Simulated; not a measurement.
**NiS2 (3R (MoS2) bulk type): maximally localised Wannier functions**

Where do the localised orbitals of NiS2 (3R (MoS2) bulk type) sit, how far are they spread, and how do the settings change that? The runs, in order: PBE, anion s p, 6×6×6; PBE, anion s p, 4×4×4; PBE, anion s p, 8×8×8; PBE, anion p, 6×6×6; PBE, metal d and anion p, 6×6×6; PBE, metal d and anion p, disentangled, 6×6×6; PBE, metal d, 6×6×6; r2SCAN, anion s p, 6×6×6; r2SCAN, metal d, 6×6×6; r2SCAN, metal d and anion p, disentangled, 6×6×6 (level, trial orbitals, Wannier mesh).

Method: plane waves, PAW.

2 further runs of the same task are left out: 2 that didn't finish. Runs told in other sessions of the task aren't counted.

## Step 1: The structure to begin with

Symmetry: R3m, No. 160, trigonal system. The conventional cell has a = 3.451 Å, b = 3.451 Å, c = 14.752 Å, α = 90.00°, β = 90.00°, γ = 120.00°. Ni (site symmetry 3m) has 6 S at 2.27 Å in its first shell of neighbours. S (site symmetry 3m) has 1 S at 2.18 Å and 3 Ni at 2.27 Å in its first shell of neighbours.

Coordinates:

```xyz
3
Lattice="1.7255 0.9962 4.9173 -1.7255 0.9962 4.9173 0.0000 -1.9925 4.9173" Properties=species:S:1:pos:R:3 pbc="T T T"
Ni    0.0000    0.0000   -0.0005
S     0.0000    0.0000    6.0078
S     0.0000    0.0000    3.8272
```

Cell and atoms come from an earlier r2SCAN+rVV10 relaxation. No spin polarisation is used; should the compound be magnetic, its bands and low-energy spectrum would differ.

## Step 2: PBE, anion s p, 6×6×6

Contents of input.yaml:

```yaml
crystal:
  lattice:
    - [1.7255317181, 0.996236202, 4.9172995063]
    - [-1.7255317181, 0.996236202, 4.9172995063]
    - [0.0, -1.9924724039, 4.9172995063]
  atoms:
    - { symbol: Ni, position: [-3.1406e-05, -3.1406e-05, -3.1406e-05] }
    - { symbol: S, position: [0.4072587151, 0.4072587151, 0.4072587151] }
    - { symbol: S, position: [0.2594393576, 0.2594393576, 0.2594393576] }
kpoints:
  mp_grid: { grid: [6, 6, 6] }
  band_path:
    path:
      - [[0.0, 0.0, 0.0], [-0.5, -0.5, -0.5], [-0.5, -0.1940306966068, -0.8059693033932]]
      - [[-0.1940306966068, 0.1940306966068, -0.5], [-1.740633807934e-17, 1.793315838137e-17, -0.5], [0.0, 0.0, 0.0], [2.52907151139e-17, 0.3470153483034, -0.3470153483034]]
      - [[-0.3470153483034, 3.586631676274e-17, -0.6529846516966], [-0.5, -3.481267615867e-17, -0.5], [0.0, 0.0, 0.0]]
    npoints: 10
hamiltonian:
  xc: pbe
scf:
  occupations: { method: fermi_dirac, width: 0.02 }
  n_extra_bands: 6
output:
  forces: false
  stress: false
  eigenvalues: true
  wannier:
    kmesh: [6, 6, 6]
    projections: [{ species: S, l: s, shell: 3 }, { species: S, l: p, shell: 3 }]
    minimise: true
    write_hr: true
    conv_tol: 1.0e-08
    max_iter: 3000
```

Launch:

```sh
> dft run input.yaml --threads 4 --pin off --max-ram 3686MiB --backend cpu --events-out ev --progress --plain --runs-dir out
```

The log of the run:

```text
Warning: RAYON_NUM_THREADS=4 ignored (pool sized by the plan → 4); use --threads N
basis.fft_grid_basis auto: the FFT boxes are laid along the combinations [[1, 0, -1], [0, 1, -1], [0, 0, 1]] of the cell's own vectors, 3.451, 3.451 and 5.306 Å long. The dense box has 24×24×36 points. Along the cell's own vectors, as sized, it would have 36×36×36, 2.25 times as many. Of the 6 symmetry operations that the crystal satisfies within crystal.symmetry.tolerance (time reversal apart; of a slab, those that keep its plane) the dense box along the cell's own vectors carries 6, and the one as laid loses 4 of those. basis.fft_grid_basis: typed keeps the cell's own vectors: state it where this run's energies or levels are differenced outside the engine with another run's, or held beside a run that keeps those vectors.
scf.n_extra_bands = 6 over 15 filled bands (N_el = 30.0): the run solves 21 bands
Engine: dft, aarch64-unknown-linux-gnu
Pseudopotentials: kind: paw
Pseudopotential: Ni, paw, valence charge 18, recommended cutoff 420 eV (normal), Ni.paw
Pseudopotential: S, paw, valence charge 6, recommended cutoff 420 eV (normal), S.paw
Functional definition: PBE
  parameter kappa = 0.804
  parameter beta = 0.06672455060314922
  exchange = pbe_x(kappa = kappa, mu = beta*pi^2/3)
  correlation = pbe_c(beta = beta)
Crystal: 3 atoms, lattice volume = 50.718 Å³
Basis set: ecut = 420 eV, 989 PW (Γ), FFT grids on a1−a3, a2−a3, a3
Bands: 21, of which v1, the nominal top of the filled ones, is band 15 counted from 1 (14 counted from 0)
Symmetry: 6 space group operations
Space group: R3m (ITA 160), of the structure as read, at distance tolerance 3.7e-5 Å
k-points: 32 of 216 (time reversal used)
Non-local potential: Ni, projectors of the file, l = 0: 3, l = 1: 2, l = 2: 3, l = 3: 1
Non-local potential: S, projectors of the file, l = 0: 2, l = 1: 2, l = 2: 2
PAW form: soft (Blöchl's): semilocal exchange-correlation on the pseudo side does not see the compensation charge
PAW one-centre angular grid: Ni, 590 points (default); XC on 64 Gauss nodes
PAW one-centre angular grid: S, 110 points (default); XC on 64 Gauss nodes
Initial density: superposition of atomic densities (neutral atoms: chi_scale 0, normalization atom), corrected by the library's trained network
Initial wavefunctions: pseudopotential atomic-orbital guess
Functional: x = pbe(κ = 0.804, μ = 0.2195149727645171), c = pbe(β = 0.06672455060314922)
SCF iter   1: F=—  HF=-7644.061564 eV  |F-HF|=—  |Δ(HF+E_count)|=         —  Δρ=2.14e-2  dr2=2.07e-1  ethr=1.77e-3  ⟨swp⟩=6.2  Hψ=3585  notcnv=0  defer=1
preconditioner: auto → LDOS  [metal: Δε(μ)=0.023 eV  Ē_g=10.381 eV  σ=0.020 eV  W_gap=0.29  n_scr=14 (ndim 8)  ℏωp=24.5 eV  f_vac=0.024  D(μ)=2.19/eV (n_scr^D=22)  β→1.0]
SCF iter   2: F=—  HF=-7644.043916 eV  |F-HF|=—  |Δ(HF+E_count)|=   1.76e-2  Δρ=4.92e-3  dr2=2.24e-2  ethr=6.89e-4  ⟨swp⟩=2.0  Hψ=1081  notcnv=0  defer=34
SCF iter   3: F=—  HF=-7644.047746 eV  |F-HF|=—  |Δ(HF+E_count)|=   3.83e-3  Δρ=9.78e-3  dr2=3.41e-2  ethr=7.48e-5  ⟨swp⟩=3.1  Hψ=1282  notcnv=0  defer=34
SCF iter   4: F=—  HF=-7644.041489 eV  |F-HF|=—  |Δ(HF+E_count)|=   6.26e-3  Δρ=1.22e-3  dr2=3.92e-4  ethr=7.48e-5  ⟨swp⟩=2.1  Hψ=1065  notcnv=0  defer=34
SCF iter   5: F=—  HF=-7644.041705 eV  |F-HF|=—  |Δ(HF+E_count)|=   2.16e-4  Δρ=3.66e-4  dr2=5.57e-5  ethr=1.31e-6  ⟨swp⟩=2.1  Hψ=901  notcnv=0  defer=34
SCF iter   6: F=—  HF=-7644.041736 eV  |F-HF|=—  |Δ(HF+E_count)|=   3.08e-5  Δρ=6.86e-5  dr2=1.51e-6  ethr=1.86e-7  ⟨swp⟩=2.0  Hψ=901  notcnv=0  defer=34
SCF iter   7: F=—  HF=-7644.041739 eV  |F-HF|=—  |Δ(HF+E_count)|=   2.47e-6  Δρ=2.31e-5  dr2=3.04e-7  ethr=5.03e-9  ⟨swp⟩=2.2  Hψ=1000  notcnv=0  defer=34
SCF iter   8: F=-7644.041739 eV  HF=-7644.041739 eV  |F-HF|=1.44e-9  |Δ(HF+E_count)|=   1.73e-7  Δρ=4.00e-6  dr2=7.28e-9  ethr=3.33e-10  ⟨swp⟩=6.1  Hψ=2017  notcnv=0
SCF 1 converged in 8 iterations: F = -7644.041739 eV  dr2 = 7.28e-9
NSCF: frozen V_eff on 73 k-points
NSCF: frozen V_eff on 34 k-points
the Wannier pass solved 34 of the 216 points of its mesh, and has the states at the others by symmetry: states obtained by the crystal's operations at points that were solved too leave a residual of 2.11e-13 eV (read by the count's bands and the next), within 5.56e-6 eV
NSCF: frozen V_eff on 34 k-points
the Wannier pass solved 34 of the 216 points of its mesh, and has the states at the others by symmetry: states obtained by the crystal's operations at points that were solved too leave a residual of 4.02e-13 eV (read by the count's bands and the next), within 5.56e-6 eV
SCF converged after 8 iterations
Free energy (F): -7644.041739 eV
Harris-Foulkes:  -7644.041739 eV  (|F-HF|=1.44e-9)
Internal energy: -7644.038641 eV  (E = F + TS)
E sigma→0 (E₀):  -7644.040190 eV
Entropy (-TS):   -0.003098 eV (-1.033 meV/atom)
Fermi energy:    9.516418 eV
--- Per-component energies (eV) ---
  E_band       = -432.527195
  E_kinetic    = 497.007526
  E_local      = -5730.735470  (includes V_loc(G=0)·N_el)
  E_nonlocal   = 696.491165
  E_hartree    = 2463.931695
  E_xc         = -278.585446
  E_vxc        = -283.765800  (∫ρ·V_xc dr)
  E_paw        = -2832.642104  (= ΣΔE_a)
  E_vpaw       = -539.393058  (= ΣTr[D̂ρ^β])
  E_aug_tail   = 0.000472  (compensation charges beyond the density's cutoff)
  E_ewald      = -2459.506479
  E_smearing   = -0.003098  (= −TS)
  E_closure    = -0.000000  (closes the sum)
  Σ components = -7644.041739   (vs F -7644.041739, Δ=0.00e0)
--- Band table (eV; the first three rows and the last of 32) ---
  k-point 0: bands = ["-94.3543", "-55.1144", "-54.5972", "-54.5972", "-7.6315", "-2.9805", "1.8203", "4.2950", "4.2950", "5.9711", "5.9711", "7.6057", "9.6111", "9.6111", "9.7131", "9.7131", "11.5402", "12.3131", "16.1473", "16.1473", "17.0763"]
  k-point 1: bands = ["-94.3543", "-55.1143", "-54.5982", "-54.5975", "-7.4030", "-2.8802", "2.0688", "3.7555", "4.4123", "5.7459", "5.8022", "7.4710", "8.5693", "8.8375", "9.1628", "9.7476", "11.8913", "13.5215", "15.7720", "17.0728", "17.1704"]
  k-point 2: bands = ["-94.3542", "-55.1141", "-54.6002", "-54.5980", "-6.8833", "-2.6556", "2.1488", "3.1146", "4.6915", "5.2973", "5.3545", "7.0273", "7.8076", "7.9328", "8.2900", "9.8869", "11.7567", "13.8234", "14.8473", "16.6175", "18.4526"]
  k-point 31: bands = ["-94.3543", "-55.1144", "-54.5972", "-54.5972", "-7.3833", "-3.9653", "3.9692", "4.2386", "4.2386", "6.0281", "6.0281", "7.8970", "8.6027", "9.5314", "9.5314", "9.9344", "9.9344", "12.0125", "15.8954", "15.8954", "16.5587"]
Wannier search: line search 1 of at most 3000: gauge-dependent spread (as the search counts it) 3.5682663 Å², largest recent change 4.1e-1 Å² and fall left 7.4e-4 Å² against conv_tol 1.0e-8 Å², 0 stops escaped
```

It took 4.6 s on 4 threads of Arm Neoverse V1, shared host; peak memory 0.41 GiB.

wannier.win, as written (k points left out):

```
! dft wannier90 interface
! projections by site (counted from 0) and shell: 1 3S, 2 3S, 1 3P, 2 3P
! states of the run's bands (counted from 1): 5-6, combinations of 7-17
! their least projectability: 0.7461
num_bands = 8
num_wann  = 8
num_iter  = 2000
conv_tol = 1e-8
conv_window = 5
guiding_centres = true
write_hr = true

begin unit_cell_cart
Ang
  1.725531718122858  0.9962362019701364  4.917299506296623
  -1.725531718122858  0.9962362019701364  4.917299506296623
  0.0  -1.9924724038902726  4.917299506306753
end unit_cell_cart

begin atoms_frac
Ni  -3.1406e-5  -3.1406e-5  -3.1406e-5
S  0.4072587151  0.4072587151  0.4072587151
S  0.2594393576  0.2594393576  0.2594393576
end atoms_frac

mp_grid = 6 6 6
```

wannier.win names the bands that the functions span: 5-6, combinations of 7-17 (counted from 1; 15 are filled by count, though the bands overlap). Combinations are drawn from entangled bands, so such a model needn't follow any one band.

The head of wannier.spreads.toml:

```toml
omega_i_ang2 = 12.08526436379816
omega_d_ang2 = 0.012066785489925395
omega_od_ang2 = 1.5917259648090158
omega_total_ang2 = 13.689057114097102
least_projectability = 0.7460586573912846
b_vectors_match_mmn = true
n_iter = 32
converged = true
rejected_fitted_steps = 1
```

The functions (centres in Å, on-site energies from the highest level of the last filled band):

| n | x | y | z | spread (Å²) | on-site (eV) | nearest atoms | distance (Å) |
| --- | --- | --- | --- | --- | --- | --- | --- |
| 1 | -0.439 | 0.253 | 5.758 | 1.651 | -7.013 | S2 | 0.56 |
| 2 | 0.437 | 0.252 | 4.082 | 1.645 | -7.008 | S3 | 0.56 |
| 3 | 0.000 | 0.000 | 6.446 | 1.924 | -5.298 | S2 | 0.44 |
| 4 | 0.439 | 0.253 | 5.758 | 1.651 | -7.013 | S2 | 0.56 |
| 5 | 0.000 | -0.507 | 5.758 | 1.651 | -7.013 | S2 | 0.56 |
| 6 | 0.000 | 0.000 | 3.391 | 1.877 | -5.452 | S3 | 0.44 |
| 7 | -0.437 | 0.252 | 4.082 | 1.645 | -7.008 | S3 | 0.56 |
| 8 | 0.000 | -0.504 | 4.082 | 1.645 | -7.008 | S3 | 0.56 |

The largest hoppings ⟨m, 0|H|n, R⟩, one of each Hermitian pair (signs follow the phases of the functions):

| m | n | R | distance (Å) | t (eV) |
| --- | --- | --- | --- | --- |
| 2 | 6 | 0 0 0 | 0.86 | 2.563 |
| 6 | 8 | 0 0 0 | 0.86 | -2.563 |
| 6 | 7 | 0 0 0 | 0.86 | -2.563 |
| 3 | 4 | 0 0 0 | 0.85 | -2.549 |
| 3 | 5 | 0 0 0 | 0.85 | 2.549 |
| 1 | 3 | 0 0 0 | 0.85 | -2.549 |
| 2 | 4 | 0 0 0 | 1.68 | -2.499 |
| 5 | 8 | 0 0 0 | 1.68 | -2.499 |

Interpolated bands at the corners of the path, eV from the highest level of the last filled band:

| point | e1 | e2 | e3 | e4 | e5 | e6 | e7 | e8 |
| --- | --- | --- | --- | --- | --- | --- | --- | --- |
| Γ | -17.46 | -12.81 | -8.01 | -3.92 | -3.92 | -0.51 | -0.51 | 1.71 |
| T | -17.21 | -13.80 | -5.80 | -4.59 | -4.59 | -1.23 | -0.06 | -0.06 |
| H_2 | -16.24 | -12.47 | -7.30 | -6.60 | -5.81 | -4.68 | -3.95 | 1.42 |
| H_0 | -16.24 | -12.47 | -7.30 | -6.60 | -5.81 | -4.68 | -3.95 | 1.42 |
| L | -16.41 | -12.36 | -8.11 | -6.63 | -4.95 | -4.67 | -1.97 | 1.40 |
| Γ | -17.46 | -12.81 | -8.01 | -3.92 | -3.92 | -0.51 | -0.51 | 1.71 |
| S_0 | -16.24 | -12.43 | -7.24 | -6.74 | -5.97 | -4.60 | -4.02 | 1.54 |
| S_2 | -16.24 | -12.43 | -7.24 | -6.74 | -5.97 | -4.60 | -4.02 | 1.54 |
| F | -16.33 | -12.68 | -7.93 | -6.12 | -5.17 | -4.84 | -0.68 | 0.80 |
| Γ | -17.46 | -12.81 | -8.01 | -3.92 | -3.92 | -0.51 | -0.51 | 1.71 |

Along the path each interpolated band stays within 0.01, 0.01, 0.32, 0.87, 0.80, 0.75, 1.37, 0.51 eV of the nearest computed level, from the lowest band up.

Misses of an eV or more mean that the model does not follow those bands.

## Step 3: PBE, anion s p, 4×4×4

Changes to input.yaml since step 2:

```diff
@@ -27,3 +27,3 @@
   wannier:
-    kmesh: [6, 6, 6]
+    kmesh: [4, 4, 4]
     projections: [{ species: S, l: s, shell: 3 }, { species: S, l: p, shell: 3 }]
```

Launch:

```sh
> dft run input.yaml --threads 4 --pin off --max-ram 3686MiB --backend cpu --events-out ev --progress --plain --runs-dir out
```

The log of the run, cut to the lines that bear on the results:

```text
Warning: RAYON_NUM_THREADS=4 ignored (pool sized by the plan → 4); use --threads N
[...]
scf.n_extra_bands = 6 over 15 filled bands (N_el = 30.0): the run solves 21 bands
[...]
[... 4 set-up lines as earlier in the session ...]
[...]
Crystal: 3 atoms, lattice volume = 50.718 Å³
[...]
Fermi energy:    9.516418 eV
[...]
--- Band table (eV; the first three rows and the last of 32) ---
  k-point 0: bands = ["-94.3543", "-55.1144", "-54.5972", "-54.5972", "-7.6315", "-2.9805", "1.8203", "4.2950", "4.2950", "5.9711", "5.9711", "7.6057", "9.6111", "9.6111", "9.7131", "9.7131", "11.5402", "12.3131", "16.1473", "16.1473", "17.0763"]
[...]
Wannier search: line search 1 of at most 3000: gauge-dependent spread (as the search counts it) 3.4534715 Å², largest recent change 3.2e-1 Å² and fall left 1.2e-3 Å² against conv_tol 1.0e-8 Å², 0 stops escaped
```

Wall time 3.2 s (4 threads of Arm Neoverse V1, shared host); peak memory 0.35 GiB.

wannier.win names the bands that the functions span: 5-6, combinations of 7-17 (counted from 1; 15 are filled by count, though the bands overlap). Combinations are drawn from entangled bands, so such a model needn't follow any one band.

The head of wannier.spreads.toml:

```toml
omega_i_ang2 = 10.341678552233915
omega_d_ang2 = 0.00994772803272793
omega_od_ang2 = 1.6100641256214212
omega_total_ang2 = 11.961690405888065
least_projectability = 0.7460586574746978
b_vectors_match_mmn = true
n_iter = 32
converged = true
rejected_fitted_steps = 1
```

The functions (centres in Å, on-site energies from the highest level of the last filled band):

| n | x | y | z | spread (Å²) | on-site (eV) | nearest atoms | distance (Å) |
| --- | --- | --- | --- | --- | --- | --- | --- |
| 1 | 0.441 | 0.255 | 5.758 | 1.447 | -7.003 | S2 | 0.57 |
| 2 | -0.444 | 0.256 | 4.077 | 1.410 | -6.982 | S3 | 0.57 |
| 3 | 0.000 | 0.000 | 6.461 | 1.731 | -5.336 | S2 | 0.45 |
| 4 | -0.441 | 0.255 | 5.758 | 1.447 | -7.003 | S2 | 0.57 |
| 5 | 0.000 | -0.510 | 5.758 | 1.447 | -7.003 | S2 | 0.57 |
| 6 | 0.000 | 0.000 | 3.376 | 1.658 | -5.463 | S3 | 0.45 |
| 7 | 0.444 | 0.256 | 4.077 | 1.410 | -6.982 | S3 | 0.57 |
| 8 | 0.000 | -0.513 | 4.077 | 1.410 | -6.982 | S3 | 0.57 |

Along the path each interpolated band stays within 0.01, 0.02, 0.28, 0.86, 0.80, 0.78, 1.37, 0.42 eV of the nearest computed level, from the lowest band up.

Misses of an eV or more mean that the model does not follow those bands.

## Step 4: PBE, anion s p, 8×8×8

Changes to input.yaml since step 3:

```diff
@@ -27,3 +27,3 @@
   wannier:
-    kmesh: [4, 4, 4]
+    kmesh: [8, 8, 8]
     projections: [{ species: S, l: s, shell: 3 }, { species: S, l: p, shell: 3 }]
@@ -33 +33,5 @@
     max_iter: 3000
+  write_density: true
+  write_potential: true
+  elf: true
+  volumetric_format: npy
```

Launch:

```sh
> dft run input.yaml --threads 4 --pin off --max-ram 3686MiB --backend cpu --events-out ev --progress --plain --runs-dir out
```

The log of the run, cut to the lines that bear on the results:

```text
Warning: RAYON_NUM_THREADS=4 ignored (pool sized by the plan → 4); use --threads N
[...]
scf.n_extra_bands = 6 over 15 filled bands (N_el = 30.0): the run solves 21 bands
[...]
[... 4 set-up lines as earlier in the session ...]
[...]
Crystal: 3 atoms, lattice volume = 50.718 Å³
[...]
Fermi energy:    9.516418 eV
[...]
--- Band table (eV; the first three rows and the last of 32) ---
  k-point 0: bands = ["-94.3543", "-55.1144", "-54.5972", "-54.5972", "-7.6315", "-2.9805", "1.8203", "4.2950", "4.2950", "5.9711", "5.9711", "7.6057", "9.6111", "9.6111", "9.7131", "9.7131", "11.5402", "12.3131", "16.1473", "16.1473", "17.0763"]
[...]
Wannier search: line search 1 of at most 3000: gauge-dependent spread (as the search counts it) 3.5962661 Å², largest recent change 4.5e-1 Å² and fall left 5.4e-4 Å² against conv_tol 1.0e-8 Å², 0 stops escaped
```

It took 7.5 s on 4 threads of Arm Neoverse V1, shared host; peak memory 0.62 GiB.

wannier.win names the bands that the functions span: 5-6, combinations of 7-17 (counted from 1; 15 are filled by count, though the bands overlap). Combinations are drawn from entangled bands, so such a model needn't follow any one band.

The head of wannier.spreads.toml:

```toml
omega_i_ang2 = 13.042664835038238
omega_d_ang2 = 0.012285162662965652
omega_od_ang2 = 1.5631828466509472
omega_total_ang2 = 14.61813284435215
least_projectability = 0.7460587085074187
b_vectors_match_mmn = true
n_iter = 30
converged = true
rejected_fitted_steps = 1
```

The functions (centres in Å, on-site energies from the highest level of the last filled band):

| n | x | y | z | spread (Å²) | on-site (eV) | nearest atoms | distance (Å) |
| --- | --- | --- | --- | --- | --- | --- | --- |
| 1 | -0.437 | 0.252 | 5.758 | 1.768 | -7.019 | S2 | 0.56 |
| 2 | 0.435 | 0.251 | 4.082 | 1.760 | -7.019 | S3 | 0.56 |
| 3 | 0.000 | 0.000 | 6.440 | 2.037 | -5.288 | S2 | 0.43 |
| 4 | 0.437 | 0.252 | 5.758 | 1.768 | -7.019 | S2 | 0.56 |
| 5 | 0.000 | -0.504 | 5.758 | 1.768 | -7.019 | S2 | 0.56 |
| 6 | 0.000 | 0.000 | 3.401 | 1.998 | -5.434 | S3 | 0.43 |
| 7 | -0.435 | 0.251 | 4.082 | 1.760 | -7.019 | S3 | 0.56 |
| 8 | 0.000 | -0.502 | 4.082 | 1.760 | -7.019 | S3 | 0.56 |

Along the path each interpolated band stays within 0.00, 0.00, 0.26, 0.85, 0.82, 0.72, 1.37, 0.54 eV of the nearest computed level, from the lowest band up.

Misses of an eV or more mean that the model does not follow those bands.

(Continued in part 2 of 4.)
